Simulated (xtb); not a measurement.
# GFN2-xTB run of CH5GaS (SMILES [CH3][GaH][SH])

Aim: a geometry optimisation of CH5GaS. 

Program for the calculation: xtb 6.7.1.

1 further run of the same task is left out (set aside as unsound or not needed).

## (1) The structure to begin with

The species is CH5GaS (8 atoms), meant as a singlet with charge 0. As SMILES, `[CH3][GaH][SH]`. All atoms were displaced at random from a relaxed shape. The run starts from this shape.

Bond lengths: C1–Ga2 1.833 Å, Ga2–S3 2.155 Å, C1–H4 1.122 Å, C1–H5 1.171 Å, C1–H6 1.106 Å, Ga2–H7 1.600 Å, S3–H8 1.419 Å. Angles: C1–Ga2–S3 124.8°, C1–Ga2–H7 121.6°, S3–Ga2–H7 113.6°, Ga2–C1–H4 115.4°, Ga2–C1–H5 116.5°, Ga2–C1–H6 116.3°, Ga2–S3–H8 94.8°, H4–C1–H5 96.7°, H4–C1–H6 108.8°, H5–C1–H6 100.6°.

## (2) A structure relaxation at GFN2-xTB

File xcontrol:

```
$opt
   hessian=swart
$end
```

File struc.tmol:

```
$coord
     -1.270406181802      1.257215893452     -0.964856364711  c
      1.799907441922      0.051646214986      0.090272216973  ga
      2.321585235886     -3.165480231361      2.531477116549  s
     -1.776493735238      3.192900157429     -0.263541205340  h
     -3.060846095840      0.221910538815     -0.178276762597  h
     -1.644571954478      1.166584628515     -3.019839038936  h
      4.387773986030      1.386737722034     -0.720836030239  h
     -0.298538933168     -3.681942381221      2.781563471882  h
$end
```

Run with:

```
$ xtb --opt tight --input xcontrol --parallel 1 -- struc.tmol > xtb.out 2> xtb.err
```

The program printed:

```text
* xtb version 6.7.1
[...]
          :  # basis functions                  29          :
[...]
          :  # electrons                        18          :
[...]
          :  Hamiltonian                  GFN2-xTB          :
[...]
          :  net charge                          0          :
          :  unpaired electrons                  0          :
[...]
   *** convergence criteria satisfied after 12 iterations ***
[...]
   *** GEOMETRY OPTIMIZATION CONVERGED AFTER 14 ITERATIONS ***
[...]
   *** convergence criteria satisfied after 3 iterations ***
[...]
         ::                     SUMMARY                     ::
         :::::::::::::::::::::::::::::::::::::::::::::::::::::
         :: total energy              -9.136623408280 Eh    ::
         :: gradient norm              0.000294359146 Eh/a0 ::
         :: HOMO-LUMO gap              4.167282721829 eV    ::
         ::.................................................::
         :: SCC energy                -9.208533118776 Eh    ::
         :: -> isotropic ES            0.017956430433 Eh    ::
         :: -> anisotropic ES         -0.000423239676 Eh    ::
         :: -> anisotropic XC          0.003276624019 Eh    ::
         :: -> dispersion             -0.003763404961 Eh    ::
         :: repulsion energy           0.071909710495 Eh    ::
         :: add. restraining           0.000000000000 Eh    ::
         :: total charge              -0.000000000000 e     ::
         :::::::::::::::::::::::::::::::::::::::::::::::::::::
[...]
         9        2.0000           -0.3965951             -10.7919 (HOMO)
        10                         -0.2434503              -6.6246 (LUMO)
[...]
     #   Z          covCN         q      C6AA      α(0)
     1   6 c        3.627    -0.164    24.168     7.082
     2  31 ga       2.615     0.115   215.823    32.945
     3  16 s        1.786    -0.293   153.696    20.867
     4   1 h        0.924     0.069     2.098     2.265
     5   1 h        0.924     0.073     2.057     2.243
     6   1 h        0.924     0.069     2.098     2.265
     7   1 h        0.898    -0.064     4.473     3.309
     8   1 h        0.923     0.195     1.123     1.657
[...]
molecular dipole:
                 x           y           z       tot (Debye)
 q only:       -0.993       0.292      -0.265
   full:       -1.045       0.650      -0.533       3.408
molecular quadrupole (traceless):
[...]
          | TOTAL ENERGY               -9.136623408280 Eh   |
          | GRADIENT NORM               0.000294359146 Eh/α |
          | HOMO-LUMO GAP               4.167282721829 eV   |
           -------------------------------------------------
[...]
```

Standard error:

```text
normal termination of xtb
```

It took 0.17 s on 1 thread of Intel Xeon at 2.70GHz, shared host.

The path in brief:

```csv
step,energy from the first frame kept (eV)
0,0.0000
1,-0.3093
2,-0.4925
3,-0.5092
4,-0.5264
5,-0.5315
6,-0.5357
7,-0.5371
8,-0.5377
9,-0.5379
10,-0.5380
11,-0.5381
12,-0.5381
13,-0.5381
```

After the run. Bond lengths: C1–Ga2 2.032 Å, Ga2–S3 2.225 Å, C1–H4 1.092 Å, C1–H5 1.095 Å, C1–H6 1.092 Å, Ga2–H7 1.577 Å, S3–H8 1.331 Å. Angles: C1–Ga2–S3 120.9°, C1–Ga2–H7 123.8°, S3–Ga2–H7 115.3°, Ga2–C1–H4 111.1°, Ga2–C1–H5 110.2°, Ga2–C1–H6 111.2°, Ga2–S3–H8 91.5°, H4–C1–H5 108.4°, H4–C1–H6 107.6°, H5–C1–H6 108.4°.

## (3) Summary of results

Level: GFN2-xTB.

| quantity | value |
| --- | --- |
| total energy at the end | -9.13662 Eh |
| dipole moment | 3.41 D |
| HOMO energy | -10.79 eV |
| LUMO energy | -6.62 eV |
| HOMO–LUMO gap | 4.17 eV |
| dispersion energy | -9.88 kJ/mol |
| mean polarisability (D4 model) | 72.6 bohr³ |

What this shows: At the final geometry: Bond lengths: C1–Ga2 2.032 Å, Ga2–S3 2.225 Å, C1–H4 1.092 Å, C1–H5 1.095 Å, C1–H6 1.092 Å, Ga2–H7 1.577 Å, S3–H8 1.331 Å. Angles: C1–Ga2–S3 120.9°, C1–Ga2–H7 123.8°, S3–Ga2–H7 115.3°, Ga2–C1–H4 111.1°, Ga2–C1–H5 110.2°, Ga2–C1–H6 111.2°, Ga2–S3–H8 91.5°, H4–C1–H5 108.4°, H4–C1–H6 107.6°, H5–C1–H6 108.4°. The optimisation took 14 steps and changed the energy by -0.538 eV. Mulliken charges run from -0.29 on S3 to +0.20 on H8.
